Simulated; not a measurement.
**WSeS: from a guess to a relaxed structure**

Aim: relax a trial structure of WSeS and see where it ends.

Computed with an electronic-structure code (DFT PBE, scalar-relativistic, plane waves, PAW, unless a step's input says otherwise).

1 further run of the same task is left out (set aside as unsound or not needed).

## (1) The structure to begin with

The structure is tetragonal, space group I4mm (No. 107). The conventional cell has a = 4.462 Å, b = 4.462 Å, c = 7.627 Å, α = 90.00°, β = 90.00°, γ = 90.00°. W (site symmetry 4mm) is surrounded by 5 S at 2.89 to 3.29 Å and 5 Se at 2.93 to 3.28 Å. Se (site symmetry 4mm) is surrounded by 1 S at 1.81 Å. S (site symmetry 4mm) has 1 Se at 1.81 Å as nearest neighbours.

As a file:

```cif
data_structure
_symmetry_space_group_name_H-M 'I4mm'
_symmetry_Int_Tables_number 107
_cell_length_a 4.4619
_cell_length_b 4.4619
_cell_length_c 7.6270
_cell_angle_alpha 90.000
_cell_angle_beta 90.000
_cell_angle_gamma 90.000
_cell_volume 151.84
loop_
_atom_site_label
_atom_site_type_symbol
_atom_site_symmetry_multiplicity
_atom_site_Wyckoff_symbol
_atom_site_fract_x
_atom_site_fract_y
_atom_site_fract_z
_atom_site_occupancy
W1 W 2 a 0.00000 0.00000 0.01520 1
Se1 Se 2 a 0.50000 0.50000 0.13138 1
S1 S 2 a 0.00000 0.00000 0.39412 1
```

The cell is invented: random cell by space group and Wyckoff sites (I4mm, No. 107). Its size is a rough estimate.

## (2) Probe: one point on a coarse mesh

input.yaml

```yaml
crystal:
  lattice:
    - [-2.23095555, 2.23095555, 3.81351586]
    - [2.23095555, -2.23095555, 3.81351586]
    - [2.23095555, 2.23095555, -3.81351586]
  atoms:
    - { symbol: W, position: [0.01520405, 0.01520405, 0.0] }
    - { symbol: Se, position: [0.63137617, 0.63137617, 0.0] }
    - { symbol: S, position: [0.39411915, 0.39411915, 0.0] }
basis:
  ecutwfc: 420
kpoints:
  mp_grid: { grid: [6, 6, 6] }
hamiltonian:
  xc: pbe
scf:
  occupations: { method: gaussian, width: 0.1 }
  lower_state_search: "off"
output:
  forces: true
  stress: true
  eigenvalues: true
```

Started as:

```console
$ dft run input.yaml --threads 1 --pin off --max-ram 2560MiB --backend cpu --events-out ev --progress --plain --runs-dir out
```

Log, shortened:

```text
Warning: RAYON_NUM_THREADS=1 ignored (pool sized by the plan → 1); use --threads N
[...]
Pseudopotentials: kind: paw
Pseudopotential: W, paw, valence charge 14, recommended cutoff 420 eV (normal), W.paw
Pseudopotential: Se, paw, valence charge 16, recommended cutoff 420 eV (normal), Se.paw
Pseudopotential: S, paw, valence charge 6, recommended cutoff 420 eV (normal), S.paw
Functional definition: PBE
[...]
Crystal: 3 atoms, lattice volume = 75.922 Å³
Basis set: ecut = 420 eV, 1501 PW (Γ), exchange–correlation on 72×72×72 points (8 copies of the dense FFT grid, shifted against one another)
Bands: 22, of which v1, the nominal top of the filled ones, is band 18 counted from 1 (17 counted from 0)
Symmetry: 8 space group operations
[...]
SCF iter   8: F=-16746.904601 eV  HF=-16746.904601 eV  |F-HF|=1.37e-8  |Δ(HF+E_count)|=   7.88e-9  Δρ=5.78e-6  dr2=3.57e-8  ethr=2.78e-10  ⟨swp⟩=4.0  Hψ=2310  notcnv=0
[...]
SCF converged after 8 iterations
Free energy (F): -16746.904601 eV
[...]
E sigma→0 (E₀):  -16746.878708 eV
Entropy (-TS):   -0.051786 eV (-17.262 meV/atom)
Fermi energy:    8.636125 eV
[...]
--- Forces (eV/Å), atoms counted from 1 ---
  atom   1  W     -0.00000000    -0.00000000     0.59073906
  atom   2  Se    -0.00000000    -0.00000000    14.39351467
  atom   3  S      0.00000000    -0.00000000   -14.98429691
[...]
--- Stress (GPa, compression-positive) ---
      -18.113976       0.000000       0.000000
        0.000000     -18.113976      -0.000000
        0.000000      -0.000000      47.682908
  P = ⅓ Tr σ = 3.8183 GPa (38.183 kbar)
--- Band table (eV; the first three rows and the last of 30) ---
[... band rows left out ...]
[...]
```

Wall time 2.1 s (1 thread of AMD EPYC 9R45 (Zen 5), shared host); peak memory 0.42 GiB.

Read-out: pressure 3.8 GPa, largest force 14.98 eV/Å, gap on this mesh none (metal). A guess like this is first relaxed loosely on the coarse mesh.

[end of part 1 of 4]
